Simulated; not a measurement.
# Ti4C: a trial structure relaxed, part 2 of 3

The task: take a trial cell of Ti4C to zero force and stress.

DFT PBE, scalar-relativistic, plane waves, PAW. The steps go on from the part before.

## (3) Coarse relaxation

File input.yaml:

```yaml
crystal:
  lattice:
    - [3.39284641, 0.0, 0.0]
    - [0.0, 3.39284641, 0.0]
    - [0.0, 0.0, 4.26858746]
  atoms:
    - { symbol: Ti, position: [0.0, 0.5, 0.0] }
    - { symbol: Ti, position: [0.5, 0.0, 0.0] }
    - { symbol: Ti, position: [0.0, 0.0, 0.0] }
    - { symbol: Ti, position: [0.5, 0.5, 0.0] }
    - { symbol: C, position: [0.5, 0.5, 0.5] }
basis:
  ecutwfc: 420
kpoints:
  mp_grid: { grid: [6, 6, 4] }
hamiltonian:
  xc: pbe
scf:
  occupations: { method: gaussian, width: 0.1 }
  lower_state_search: "off"
output:
  forces: true
  stress: true
  eigenvalues: true
relax:
  adjacent_minimum: "off"
  f_tol: 0.04
  max_steps: 70
  cell: { stress_tol: 0.4 }
```

The run is started by

```sh
$ dft run input.yaml --threads 1 --pin off --max-ram 2560MiB --backend cpu --events-out ev --progress --plain --runs-dir out
```

The program printed:

```text
Warning: RAYON_NUM_THREADS=1 ignored (pool sized by the plan → 1); use --threads N
Engine: dft, x86_64-unknown-linux-gnu
Pseudopotentials: kind: paw
Pseudopotential: Ti, paw, valence charge 12, recommended cutoff 420 eV (normal), Ti.paw
Pseudopotential: C, paw, valence charge 4, recommended cutoff 420 eV (normal), C.paw
Functional definition: PBE
  parameter kappa = 0.804
  parameter beta = 0.06672455060314922
  exchange = pbe_x(kappa = kappa, mu = beta*pi^2/3)
  correlation = pbe_c(beta = beta)
Crystal: 5 atoms, lattice volume = 49.137 Å³
Basis set: ecut = 420 eV, 971 PW (Γ), exchange–correlation on 48×48×60 points (8 copies of the dense FFT grid, shifted against one another)
Bands: 32, of which v1, the nominal top of the filled ones, is band 26 counted from 1 (25 counted from 0)
Symmetry: 16 space group operations
Space group: P4/mmm (ITA 123), of the structure as read, at distance tolerance 3.7e-5 Å
k-points: 30 of 144
Non-local potential: Ti, projectors of the file, l = 0: 3, l = 1: 2, l = 2: 3, l = 3: 1
Non-local potential: C, projectors of the file, l = 0: 2, l = 1: 2, l = 2: 1
PAW form: soft (Blöchl's): semilocal exchange-correlation on the pseudo side does not see the compensation charge
PAW one-centre angular grid: Ti, 590 points (default); XC on 64 Gauss nodes
PAW one-centre angular grid: C, 110 points (default); XC on 64 Gauss nodes
Initial density: superposition of atomic densities (neutral atoms: chi_scale 0, normalization atom), corrected by the library's trained network
Initial wavefunctions: pseudopotential atomic-orbital guess
Functional: x = pbe(κ = 0.804, μ = 0.2195149727645171), c = pbe(β = 0.06672455060314922)
SCF iter   1: F=—  HF=-10207.707241 eV  |F-HF|=—  |Δ(HF+E_count)|=         —  Δρ=1.13e-1  dr2=4.94e0  ethr=1.77e-3  ⟨swp⟩=6.4  Hψ=4240  notcnv=0
preconditioner: auto → LDOS  [metal: Δε(μ)=0.042 eV  Ē_g=6.351 eV  σ=0.100 eV  W_gap=0.23  n_scr=18 (ndim 8)  ℏωp=23.7 eV  f_vac=0.045  D(μ)=4.33/eV (n_scr^D=56)  β→1.0]
SCF iter   2: F=—  HF=-10207.119196 eV  |F-HF|=—  |Δ(HF+E_count)|=   5.88e-1  Δρ=2.26e-2  dr2=1.62e-1  ethr=1.77e-3  ⟨swp⟩=3.2  Hψ=2064  notcnv=0  defer=30
SCF iter   3: F=—  HF=-10207.153846 eV  |F-HF|=—  |Δ(HF+E_count)|=   3.47e-2  Δρ=8.08e-3  dr2=4.11e-2  ethr=3.11e-4  ⟨swp⟩=2.5  Hψ=1617  notcnv=0  defer=29
SCF iter   4: F=—  HF=-10207.147946 eV  |F-HF|=—  |Δ(HF+E_count)|=   5.90e-3  Δρ=2.18e-3  dr2=1.57e-3  ethr=7.90e-5  ⟨swp⟩=2.6  Hψ=1671  notcnv=0  defer=29
SCF iter   5: F=—  HF=-10207.147523 eV  |F-HF|=—  |Δ(HF+E_count)|=   4.24e-4  Δρ=4.04e-4  dr2=9.57e-5  ethr=3.03e-6  ⟨swp⟩=2.4  Hψ=1695  notcnv=0  defer=29
SCF iter   6: F=—  HF=-10207.146696 eV  |F-HF|=—  |Δ(HF+E_count)|=   8.27e-4  Δρ=8.72e-5  dr2=2.84e-6  ethr=1.84e-7  ⟨swp⟩=2.0  Hψ=1229  notcnv=0  defer=29
SCF iter   7: F=—  HF=-10207.146696 eV  |F-HF|=—  |Δ(HF+E_count)|=   9.90e-8  Δρ=2.64e-5  dr2=3.01e-7  ethr=5.46e-9  ⟨swp⟩=2.8  Hψ=1804  notcnv=0  defer=29
SCF iter   8: F=-10207.146696 eV  HF=-10207.146696 eV  |F-HF|=5.93e-9  |Δ(HF+E_count)|=   1.13e-9  Δρ=5.03e-6  dr2=1.15e-8  ethr=1.92e-10  ⟨swp⟩=10.5  Hψ=4473  notcnv=0
SCF 1 converged in 8 iterations: F = -10207.146696 eV  dr2 = 1.15e-8
relax step   1: F+E_penalty+E_count = -10207.14669561 eV  Δ(F+E_penalty+E_count) = +0.000e0 eV  max|allowed force component| = 4.631e-29 eV/Å  Δτ_max = 0.0000 Å  P = +268.489 GPa  Ω = 49.137 Å³  (8 SCF iters, dr2 threshold 1.00e-7 eV, accepted)
Crystal: 5 atoms, lattice volume = 53.962 Å³
Basis set: ecut = 420 eV, 1059 PW (Γ), exchange–correlation on 48×48×60 points (8 copies of the dense FFT grid, shifted against one another)
Initial density: handed on by an earlier stage of this run
Initial wavefunctions: those handed on with the density
SCF iter   1: F=—  HF=-10218.397394 eV  |F-HF|=—  |Δ(HF+E_count)|=         —  Δρ=8.07e-2  dr2=8.45e0  ethr=3.10e-3  ⟨swp⟩=8.8  Hψ=4199  notcnv=0
preconditioner: auto → LDOS  [metal: Δε(μ)=0.034 eV  Ē_g=5.819 eV  σ=0.100 eV  W_gap=0.19  n_scr=18 (ndim 8)  ℏωp=22.6 eV  f_vac=0.046  D(μ)=5.40/eV (n_scr^D=80)  β→1.0]
SCF iter   2: F=—  HF=-10217.328963 eV  |F-HF|=—  |Δ(HF+E_count)|=    1.07e0  Δρ=2.67e-2  dr2=6.71e-1  ethr=3.10e-3  ⟨swp⟩=3.5  Hψ=1990  notcnv=0  defer=34
SCF iter   3: F=—  HF=-10217.296876 eV  |F-HF|=—  |Δ(HF+E_count)|=   3.21e-2  Δρ=1.23e-2  dr2=9.95e-2  ethr=1.29e-3  ⟨swp⟩=2.5  Hψ=1599  notcnv=0  defer=36
SCF iter   4: F=—  HF=-10217.277060 eV  |F-HF|=—  |Δ(HF+E_count)|=   1.98e-2  Δρ=4.06e-3  dr2=9.35e-3  ethr=1.91e-4  ⟨swp⟩=3.0  Hψ=1859  notcnv=0  defer=36
SCF iter   5: F=—  HF=-10217.276047 eV  |F-HF|=—  |Δ(HF+E_count)|=   1.01e-3  Δρ=1.08e-3  dr2=3.61e-4  ethr=1.80e-5  ⟨swp⟩=2.2  Hψ=1239  notcnv=0  defer=32
SCF iter   6: F=—  HF=-10217.274758 eV  |F-HF|=—  |Δ(HF+E_count)|=   1.29e-3  Δρ=4.60e-4  dr2=1.16e-4  ethr=6.95e-7  ⟨swp⟩=2.3  Hψ=1407  notcnv=0  defer=32
SCF iter   7: F=—  HF=-10217.274749 eV  |F-HF|=—  |Δ(HF+E_count)|=   9.01e-6  Δρ=1.19e-4  dr2=6.29e-6  ethr=2.22e-7  ⟨swp⟩=2.0  Hψ=1140  notcnv=0  defer=32
SCF iter   8: F=-10217.274748 eV  HF=-10217.274748 eV  |F-HF|=2.17e-7  |Δ(HF+E_count)|=   1.18e-6  Δρ=2.82e-5  dr2=3.46e-7  ethr=9.62e-10  ⟨swp⟩=8.7  Hψ=5138  notcnv=0
the search or the solves at the SCF's close seem to have found levels that the self-consistency loop had missed (the run counts 1). By its estimate they hold under 1e-12 electrons; where the run keeps them, the occupations were computed again with them
SCF 2 converged in 8 iterations: F = -10217.274748 eV  dr2 = 3.46e-7
relax step   2: F+E_penalty+E_count = -10217.27474757 eV  Δ(F+E_penalty+E_count) = -1.013e1 eV  max|allowed force component| = 1.862e-29 eV/Å  Δτ_max = 0.0000 Å  P = +175.916 GPa  Ω = 53.962 Å³  energy of the carried Pulay correction = -1.444e-2 eV  (8 SCF iters, dr2 threshold 5.00e-7 eV, accepted)
Crystal: 5 atoms, lattice volume = 58.851 Å³
Basis set: ecut = 420 eV, 1151 PW (Γ), exchange–correlation on 48×48×60 points (8 copies of the dense FFT grid, shifted against one another)
SCF iter   1: F=—  HF=-10225.143616 eV  |F-HF|=—  |Δ(HF+E_count)|=         —  Δρ=5.93e-2  dr2=4.99e0  ethr=3.10e-3  ⟨swp⟩=8.9  Hψ=4199  notcnv=0
preconditioner: auto → LDOS  [metal: Δε(μ)=0.063 eV  Ē_g=5.218 eV  σ=0.100 eV  W_gap=0.35  n_scr=18 (ndim 8)  ℏωp=21.6 eV  f_vac=0.041  D(μ)=3.18/eV (n_scr^D=28)  β→1.0]
SCF iter   2: F=—  HF=-10224.472434 eV  |F-HF|=—  |Δ(HF+E_count)|=   6.71e-1  Δρ=2.38e-2  dr2=1.62e-1  ethr=3.10e-3  ⟨swp⟩=3.8  Hψ=2129  notcnv=0  defer=30
SCF iter   3: F=—  HF=-10224.447030 eV  |F-HF|=—  |Δ(HF+E_count)|=   2.54e-2  Δρ=6.99e-3  dr2=3.64e-2  ethr=3.11e-4  ⟨swp⟩=2.2  Hψ=2024  notcnv=0  defer=36
SCF iter   4: F=—  HF=-10224.439694 eV  |F-HF|=—  |Δ(HF+E_count)|=   7.34e-3  Δρ=1.60e-3  dr2=1.35e-3  ethr=7.00e-5  ⟨swp⟩=2.2  Hψ=1443  notcnv=0  defer=36
SCF iter   5: F=—  HF=-10224.439586 eV  |F-HF|=—  |Δ(HF+E_count)|=   1.07e-4  Δρ=4.74e-4  dr2=6.64e-5  ethr=2.60e-6  ⟨swp⟩=2.2  Hψ=1291  notcnv=0  defer=36
SCF iter   6: F=—  HF=-10224.437978 eV  |F-HF|=—  |Δ(HF+E_count)|=   1.61e-3  Δρ=1.46e-4  dr2=7.27e-6  ethr=1.28e-7  ⟨swp⟩=2.6  Hψ=1754  notcnv=0  defer=36
SCF iter   7: F=-10224.437978 eV  HF=-10224.437978 eV  |F-HF|=8.95e-8  |Δ(HF+E_count)|=   7.38e-7  Δρ=3.29e-5  dr2=2.70e-7  ethr=9.62e-10  ⟨swp⟩=8.9  Hψ=5258  notcnv=0
SCF 3 converged in 7 iterations: F = -10224.437978 eV  dr2 = 2.70e-7
relax step   3: F+E_penalty+E_count = -10224.43797758 eV  Δ(F+E_penalty+E_count) = -7.163e0 eV  max|allowed force component| = 9.309e-30 eV/Å  Δτ_max = 0.0000 Å  P = +119.260 GPa  Ω = 58.851 Å³  energy of the carried Pulay correction = -2.771e-2 eV  (7 SCF iters, dr2 threshold 5.00e-7 eV, accepted)
[... from here on, the SCF cycles and remarks between the steps are left out ...]
relax step   4: F+E_penalty+E_count = -10229.52663221 eV  Δ(F+E_penalty+E_count) = -5.089e0 eV  max|allowed force component| = 1.767e-29 eV/Å  Δτ_max = 0.0000 Å  P = +78.177 GPa  Ω = 63.804 Å³  energy of the carried Pulay correction = -3.993e-2 eV  (8 SCF iters, dr2 threshold 5.00e-7 eV, accepted)
relax step   5: F+E_penalty+E_count = -10233.04395622 eV  Δ(F+E_penalty+E_count) = -3.517e0 eV  max|allowed force component| = 1.168e-29 eV/Å  Δτ_max = 0.0000 Å  P = +52.505 GPa  Ω = 68.641 Å³  energy of the carried Pulay correction = -5.080e-2 eV  (9 SCF iters, dr2 threshold 5.00e-7 eV, accepted)
relax step   6: F+E_penalty+E_count = -10235.54193187 eV  Δ(F+E_penalty+E_count) = -2.498e0 eV  max|allowed force component| = 5.206e-30 eV/Å  Δτ_max = 0.0000 Å  P = +30.939 GPa  Ω = 73.110 Å³  energy of the carried Pulay correction = -5.994e-2 eV  (8 SCF iters, dr2 threshold 5.00e-7 eV, accepted)
relax step   7: F+E_penalty+E_count = -10236.77041041 eV  Δ(F+E_penalty+E_count) = -1.228e0 eV  max|allowed force component| = 4.165e-29 eV/Å  Δτ_max = 0.0000 Å  P = +9.256 GPa  Ω = 77.669 Å³  energy of the carried Pulay correction = -6.861e-2 eV  (8 SCF iters, dr2 threshold 5.00e-7 eV, accepted)
relax step   8: F+E_penalty+E_count = -10236.92807145 eV  Δ(F+E_penalty+E_count) = -1.577e-1 eV  max|allowed force component| = 1.664e-29 eV/Å  Δτ_max = 0.0000 Å  P = +0.751 GPa  Ω = 78.253 Å³  energy of the carried Pulay correction = -6.933e-2 eV  (7 SCF iters, dr2 threshold 5.00e-7 eV, accepted)
relax step   9: F+E_penalty+E_count = -10236.93285169 eV  Δ(F+E_penalty+E_count) = -4.780e-3 eV  max|allowed force component| = 1.530e-29 eV/Å  Δτ_max = 0.0000 Å  P = -0.547 GPa  Ω = 79.125 Å³  energy of the carried Pulay correction = -7.108e-2 eV  (6 SCF iters, dr2 threshold 5.00e-7 eV, accepted)
relax step  10: F+E_penalty+E_count = -10236.93357315 eV  Δ(F+E_penalty+E_count) = -7.215e-4 eV  max|allowed force component| = 1.546e-29 eV/Å  Δτ_max = 0.0000 Å  P = -0.007 GPa  Ω = 78.923 Å³  energy of the carried Pulay correction = -7.069e-2 eV  (6 SCF iters, dr2 threshold 5.00e-7 eV, accepted)
relax step  11: F+E_penalty+E_count = -10239.29536259 eV  Δ(F+E_penalty+E_count) = -2.362e0 eV  max|allowed force component| = 6.390e-30 eV/Å  Δτ_max = 0.0000 Å  P = +28.875 GPa  Ω = 78.923 Å³  stress off target by 4.12e1 GPa  SCF on the basis re-selected at this cell (its energy is not comparable with the rows above)  (9 SCF iters)
relax step  12: F+E_penalty+E_count = -10240.53707999 eV  Δ(F+E_penalty+E_count) = -1.242e0 eV  max|allowed force component| = 2.019e-29 eV/Å  Δτ_max = 0.0000 Å  P = +17.417 GPa  Ω = 85.087 Å³  energy of the carried Pulay correction = -5.151e-3 eV  (8 SCF iters, dr2 threshold 5.00e-7 eV, accepted)
relax step  13: F+E_penalty+E_count = -10241.25489521 eV  Δ(F+E_penalty+E_count) = -7.178e-1 eV  max|allowed force component| = 6.469e-30 eV/Å  Δτ_max = 0.0000 Å  P = +8.852 GPa  Ω = 91.433 Å³  energy of the carried Pulay correction = -1.347e-2 eV  (8 SCF iters, dr2 threshold 5.00e-7 eV, accepted)
relax step  14: F+E_penalty+E_count = -10241.57988902 eV  Δ(F+E_penalty+E_count) = -3.250e-1 eV  max|allowed force component| = 6.721e-29 eV/Å  Δτ_max = 0.0000 Å  P = +2.583 GPa  Ω = 97.461 Å³  energy of the carried Pulay correction = -2.091e-2 eV  (8 SCF iters, dr2 threshold 5.00e-7 eV, accepted)
relax step  15: F+E_penalty+E_count = -10241.61233859 eV  Δ(F+E_penalty+E_count) = -3.245e-2 eV  max|allowed force component| = 6.311e-30 eV/Å  Δτ_max = 0.0000 Å  P = -0.432 GPa  Ω = 100.925 Å³  energy of the carried Pulay correction = -2.484e-2 eV  (7 SCF iters, dr2 threshold 5.00e-7 eV, accepted)
relax step  16: F+E_penalty+E_count = -10241.61400666 eV  Δ(F+E_penalty+E_count) = -1.668e-3 eV  max|allowed force component| = 3.629e-30 eV/Å  Δτ_max = 0.0000 Å  P = +0.010 GPa  Ω = 100.392 Å³  energy of the carried Pulay correction = -2.425e-2 eV  (6 SCF iters, dr2 threshold 5.00e-7 eV, accepted)
relax step  17: F+E_penalty+E_count = -10241.68411076 eV  Δ(F+E_penalty+E_count) = -7.010e-2 eV  max|allowed force component| = 6.784e-30 eV/Å  Δτ_max = 0.0000 Å  P = +1.076 GPa  Ω = 100.392 Å³  stress off target by 1.50e0 GPa  SCF on the basis re-selected at this cell (its energy is not comparable with the rows above)  (7 SCF iters)
relax step  18: F+E_penalty+E_count = -10241.69067678 eV  Δ(F+E_penalty+E_count) = -6.566e-3 eV  max|allowed force component| = 4.094e-29 eV/Å  Δτ_max = 0.0000 Å  P = +0.221 GPa  Ω = 101.692 Å³  energy of the carried Pulay correction = -5.133e-4 eV  (6 SCF iters, dr2 threshold 5.00e-7 eV, accepted)
iter 1 solved again at ethr=2.45e-7 eV; its pass at ethr=3.10e-3 eV (dr2=1.27e-4 eV) is discarded
SCF iter   1: F=—  HF=-10241.691010 eV  |F-HF|=—  |Δ(HF+E_count)|=         —  Δρ=1.60e-4  dr2=9.36e-7  ethr=2.45e-7  ⟨swp⟩=3.6  Hψ=6224  notcnv=0
preconditioner: auto → Kerker (q_TF=auto, 2.440 Å⁻¹)  [metal: Δε(μ)=0.012 eV  Ē_g=3.027 eV  σ=0.100 eV  W_gap=0.07  n_scr=26 (ndim 8)  ℏωp=16.5 eV  f_vac=0.000  D(μ)=6.51/eV (n_scr^D=64)]
SCF iter   2: F=—  HF=-10241.691109 eV  |F-HF|=—  |Δ(HF+E_count)|=   9.90e-5  Δρ=8.16e-5  dr2=2.99e-7  ethr=1.80e-9  ⟨swp⟩=2.1  Hψ=1314  notcnv=0
SCF iter   3: F=—  HF=-10241.691164 eV  |F-HF|=—  |Δ(HF+E_count)|=   5.50e-5  Δρ=6.46e-6  dr2=5.22e-8  ethr=5.75e-10  ⟨swp⟩=2.0  Hψ=1228  notcnv=0
SCF iter   4: F=—  HF=-10241.691164 eV  |F-HF|=—  |Δ(HF+E_count)|=   9.17e-8  Δρ=3.67e-6  dr2=1.95e-8  ethr=1.00e-10  ⟨swp⟩=2.0  Hψ=1198  notcnv=0
iter 5 did not close the SCF: its close was put off for the readings that it lacked (scf_convergence_deferred on its scf_iter line)
SCF iter   5: F=-10241.691164 eV  HF=-10241.691164 eV  |F-HF|=7.46e-11  |Δ(HF+E_count)|=   1.27e-8  Δρ=1.33e-6  dr2=3.20e-9  ethr=3.75e-11  ⟨swp⟩=2.0  Hψ=1158  notcnv=0
SCF iter   6: F=-10241.691164 eV  HF=-10241.691164 eV  |F-HF|=6.18e-11  |Δ(HF+E_count)|=   1.56e-9  Δρ=3.11e-7  dr2=1.35e-10  ethr=6.15e-12  ⟨swp⟩=2.9  Hψ=3126  notcnv=0
SCF 19 converged in 6 iterations: F = -10241.691164 eV  dr2 = 1.35e-10
relax step  19: F+E_penalty+E_count = -10241.69116444 eV  Δ(F+E_penalty+E_count) = -4.877e-4 eV  max|allowed force component| = 3.976e-29 eV/Å  Δτ_max = 0.0000 Å  P = +0.215 GPa  Ω = 101.692 Å³  stress off target by 2.93e-1 GPa  SCF on the basis re-selected at this cell (its energy is not comparable with the rows above)  (6 SCF iters)
basis re-selected at this cell: Δ(F+E_penalty+E_count) = -4.877e-4 eV, ΔP = -0.006 GPa vs the last step (what re-selecting the basis moved, of the pressure what is left beyond the Pulay correction that the steps carried, after the strain that the cell walked since its last selection, with what the two solves' SCF thresholds leave and, on support functions, any second-order correction that the steps lacked; it is no measure of the basis error at this ecutwfc). This SCF's stress stands 2.93e-1 GPa from its target on what of the cell is left free (relax.cell.stress_tol is 4.00e-1 GPa) and its largest allowed force component is 3.98e-29 eV/Å (relax.f_tol is 4.00e-2 eV/Å): within both
SCF converged after 6 iterations
Free energy (F): -10241.691164 eV
Harris-Foulkes:  -10241.691164 eV  (|F-HF|=6.18e-11)
Internal energy: -10241.658598 eV  (E = F + TS)
E sigma→0 (E₀):  -10241.674881 eV
Entropy (-TS):   -0.032567 eV (-6.513 meV/atom)
Fermi energy:    8.835299 eV
--- Per-component energies (eV) ---
  E_band       = -822.343801
  E_kinetic    = 1176.443347
  E_local      = -4717.181886  (includes V_loc(G=0)·N_el)
  E_nonlocal   = 69.593865
  E_hartree    = 1943.550409
  E_xc         = -432.905572
  E_vxc        = -540.554189  (∫ρ·V_xc dr)
  E_paw        = -4294.009711  (= ΣΔE_a)
  E_vpaw       = -697.746740  (= ΣTr[D̂ρ^β])
  E_aug_tail   = 0.000496  (compensation charges beyond the density's cutoff)
  E_ewald      = -3987.149545
  E_smearing   = -0.032567  (= −TS)
  E_closure    = -0.000000  (closes the sum)
  Σ components = -10241.691164   (vs F -10241.691164, Δ=0.00e0)
--- Forces (eV/Å), atoms counted from 1 ---
  atom   1  Ti     0.00000000    -0.00000000    -0.00000000
  atom   2  Ti     0.00000000     0.00000000     0.00000000
  atom   3  Ti     0.00000000     0.00000000    -0.00000000
  atom   4  Ti     0.00000000     0.00000000     0.00000000
  atom   5  C     -0.00000000    -0.00000000     0.00000000
  max |Σ_I F_I| component: 9.30e-29 eV/Å
--- Stress (GPa, compression-positive) ---
        0.292621      -0.000000      -0.000000
       -0.000000       0.292621      -0.000000
       -0.000000      -0.000000       0.058904
  P = ⅓ Tr σ = 0.2147 GPa (2.147 kbar)
--- Band table (eV; the first three rows and the last of 30) ---
  k-point 0: bands = ["-47.9637", "-47.8875", "-47.6299", "-46.9153", "-24.5997", "-24.5997", "-24.4098", "-24.4098", "-24.4097", "-24.3658", "-24.0777", "-23.4447", "-23.4447", "-23.2241", "-23.0677", "-23.0677", "-0.7918", "5.0363", "6.3436", "7.5596", "7.6046", "7.6046", "7.8590", "8.0116", "8.2364", "8.2398", "8.2398", "9.1017", "9.2534", "9.3487", "9.3487", "10.4988"]
  k-point 1: bands = ["-47.9633", "-47.8872", "-47.6296", "-46.9153", "-24.5986", "-24.5986", "-24.4172", "-24.4089", "-24.4089", "-24.3719", "-24.0835", "-23.4444", "-23.4444", "-23.2340", "-23.0668", "-23.0668", "-0.2093", "5.3294", "6.4173", "6.4783", "6.4783", "7.1828", "7.5787", "8.0192", "8.1102", "8.4335", "8.6406", "8.6406", "9.8895", "10.0926", "10.0926", "10.9899"]
  k-point 2: bands = ["-47.9630", "-47.8869", "-47.6293", "-46.9152", "-24.5975", "-24.5975", "-24.4247", "-24.4080", "-24.4080", "-24.3780", "-24.0893", "-23.4441", "-23.4441", "-23.2438", "-23.0659", "-23.0659", "0.6174", "4.9713", "5.9537", "5.9537", "6.2638", "6.4938", "7.5964", "8.1044", "8.1762", "8.3752", "8.3752", "8.9753", "10.5977", "11.0205", "11.1256", "11.1256"]
  k-point 29: bands = ["-47.8907", "-47.8907", "-47.6860", "-46.9338", "-24.3824", "-24.3824", "-24.2064", "-24.1705", "-24.1207", "-24.0727", "-24.0357", "-23.9636", "-23.9636", "-23.3694", "-23.3694", "-23.2540", "0.6496", "5.6034", "6.1940", "6.1940", "7.8767", "8.0267", "8.0267", "8.1934", "8.3249", "9.6411", "9.6411", "9.6894", "9.8372", "9.8372", "9.9293", "10.0645"]
--- Relaxed structure (16 steps of the walk, 16 accepted, 3 SCFs on fresh bases) ---
  F+E_penalty+E_count = -10241.69116444 eV   max|allowed force component| = 3.976e-29 eV/Å   (the final SCF, on the basis selected at the relaxed cell)
  cell:  # Å, volume = 101.6916 Å³
    - [5.082039942380602, -5.9541773361990366e-33, 0.0]
    - [-5.2405680674411005e-33, 5.082039942380602, 0.0]
    - [0.0, 0.0, 3.937395133128511]
  atoms:
    - { symbol: Ti, position: [2.049317551558454e-35, 0.49999999999999994, 0.0] }
    - { symbol: Ti, position: [0.49999999999999994, 1.4673556794810643e-36, 0.0] }
    - { symbol: Ti, position: [-1.3673232685115648e-35, 7.8049359706056e-37, 0.0] }
    - { symbol: Ti, position: [0.49999999999999994, 0.49999999999999994, 0.0] }
    - { symbol: C, position: [0.49999999999999994, 0.49999999999999994, 0.5] }
```

Wall time 1.8 min (1 thread of Intel Xeon at 2.70GHz, shared host); peak memory 0.43 GiB.

Step by step:

```
step  energy from step 1 (eV/cell)  largest force component (eV/Å)  pressure (GPa)  volume (Å³)
   1                        0.0000                          0.0000          268.49        49.14
   2                      -10.1281                          0.0000          175.92        53.96
   3                      -17.2913                          0.0000          119.26        58.85
   4                      -22.3799                          0.0000           78.18        63.80
   5                      -25.8973                          0.0000           52.50        68.64
   6                      -28.3952                          0.0000           30.94        73.11
   7                      -29.6237                          0.0000            9.26        77.67
   8                      -29.7814                          0.0000            0.75        78.25
   9                      -29.7862                          0.0000           -0.55        79.13
  10                      -29.7869                          0.0000           -0.01        78.92
  11                      -32.1487                          0.0000           28.88        78.92
  12                      -33.3904                          0.0000           17.42        85.09
  13                      -34.1082                          0.0000            8.85        91.43
  14                      -34.4332                          0.0000            2.58        97.46
  15                      -34.4656                          0.0000           -0.43       100.92
  16                      -34.4673                          0.0000            0.01       100.39
  17                      -34.5374                          0.0000            1.08       100.39
  18                      -34.5440                          0.0000            0.22       101.69
  19                      -34.5445                          0.0000            0.21       101.69
```

Step 1 is the start. Steps 11, 17, 19 each repeat the geometry before them on a plane-wave basis chosen anew, so the energy can jump there without any move.

|  | before | after | change |
| --- | --- | --- | --- |
| a (Å) | 3.393 | 5.082 | +49.8 % |
| b (Å) | 3.393 | 5.082 | +49.8 % |
| c (Å) | 4.269 | 3.937 | -7.8 % |
| volume (Å³/atom) | 9.83 | 20.34 | +107.0 % |
| shortest distance (Å) | 1.696 | 1.969 | +16.0 % |
| space group (0.01 Å) | P4/mmm | P4/mmm | same |

The run keeps the 16 symmetry operations of the start, so it could not have lowered the symmetry.

(Part 2 of 3 ends here.)
